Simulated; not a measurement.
# Two self-consistent states of KVF3, perovskite type

An SCF can end in more than one state. Here KVF3, perovskite type, a known structure type filled with other elements, at an estimated volume, is run from each state found earlier: which lies lowest, and what else changes?

Program: an electronic-structure code. Level of theory: DFT, r2SCAN, plane waves, PAW. These are calculated values, not measurements.

### 1 The system as given

It takes space group Pm-3m (No. 221, cubic). Conventional cell: a = 4.216 Å, b = 4.216 Å, c = 4.216 Å, α = 90.00°, β = 90.00°, γ = 90.00°. V (site symmetry m-3m) has 6 F at 2.11 Å as nearest neighbours. F (site symmetry 4/mmm) is surrounded by 2 V at 2.11 Å and 4 K at 2.98 Å. K (site symmetry m-3m) is surrounded by 12 F at 2.98 Å.

Its coordinates follow in the input file.

The states: A, V1 up, V2 up (collinear spin); B, V1 up, V2 down (collinear spin). Each run reads its own saved solution as saved_state.

### 2 Run from state A

The input, input.yaml:

```yaml
crystal:
  lattice:
    - [0.0, 4.21563274, 4.21563274]
    - [4.21563274, 0.0, 4.21563274]
    - [4.21563274, 4.21563274, 0.0]
  atoms:
    - { symbol: V, position: [0.0, 0.0, 0.0], spin: 3.0 }
    - { symbol: V, position: [0.5, 0.5, 0.5], spin: 3.0 }
    - { symbol: F, position: [0.75, 0.25, 0.25] }
    - { symbol: F, position: [0.25, 0.75, 0.75] }
    - { symbol: F, position: [0.25, 0.75, 0.25] }
    - { symbol: F, position: [0.75, 0.25, 0.75] }
    - { symbol: F, position: [0.25, 0.25, 0.75] }
    - { symbol: F, position: [0.75, 0.75, 0.25] }
    - { symbol: K, position: [0.25, 0.25, 0.25] }
    - { symbol: K, position: [0.75, 0.75, 0.75] }
kpoints:
  mp_grid: { grid: [5, 5, 5], shift: [0, 0, 0] }
magnetization:
  spin_polarized: true
scf:
  occupations: { method: fermi_dirac }
  lower_state_search: "off"
  max_iter: 200
hamiltonian:
  pseudopotentials: { kind: paw }
  xc: r2scan
basis:
  ecutwfc: 500
  fft_grid_basis: typed
output:
  forces: true
  stress: true
  eigenvalues: true
  bader: true
  populations: true
  elf: true
  write_potential: true
  volumetric_format: npy
  dos:
    e_range: [-12, 8]
    de: 0.05
    projected: { site_lists: { F: [F], K: [K], V: [V] } }
checkpoint:
  read: saved_state
```

On the command line:

```bash
> dft run input.yaml --threads 2 --pin off --max-ram 5120MiB --backend cpu --events-out ev --progress --plain --runs-dir out
```

### 4 State B: the run

input.yaml, as its differences from that of step 2:

```diff
@@ -7,3 +7,3 @@
     - { symbol: V, position: [0.0, 0.0, 0.0], spin: 3.0 }
-    - { symbol: V, position: [0.5, 0.5, 0.5], spin: 3.0 }
+    - { symbol: V, position: [0.5, 0.5, 0.5], spin: -3.0 }
     - { symbol: F, position: [0.75, 0.25, 0.25] }
@@ -18,2 +18,13 @@
   mp_grid: { grid: [5, 5, 5], shift: [0, 0, 0] }
+  band_path:
+    path:
+      - [0.0, 0.0, 0.0]
+      - [0.5, 0.0, 0.5]
+      - [0.5, 0.5, 1.0]
+      - [0.0, 0.0, 0.0]
+      - [1.0, 1.0, 1.0]
+      - [0.5, 0.0, 0.5]
+      - [1.0, 1.0, 1.0]
+      - [0.5, 0.5, 1.0]
+    npoints: 10
 magnetization:
```

(Steps that only read results are left out.)

What does the calculation give? Wanted: for each run, free energy; largest site moment; size of the net moment; gap; pressure; largest force.

The runs gave:

| state | free energy (meV/atom) | largest site moment (μB) | size of the net moment (μB/cell) | gap (eV) | pressure (GPa) | largest force (eV/Å) | SCF cycles |
| --- | --- | --- | --- | --- | --- | --- | --- |
| A | 7.1 | 2.30 | 6.00 | 1.61 | -4.3 | 0.00 | 8 |
| B | 0.0 | 2.29 | 0.00 | 2.23 | -4.7 | 0.00 | 8 |

**Reading.** State B lies lowest, 7.1 meV per atom under state A. Gaps that take in a band path and gaps read on the mesh alone aren't sampled alike. Every run converged, so convergence alone does not show that a state is the lowest.

Time and hardware: of two timed runs behind this (inputs of 10 atoms), the shorter took 49 s of wall time and the longer 70 s, on 2 threads of Arm Neoverse V1. The hosts were shared, so the times are rough. The program was a development build.
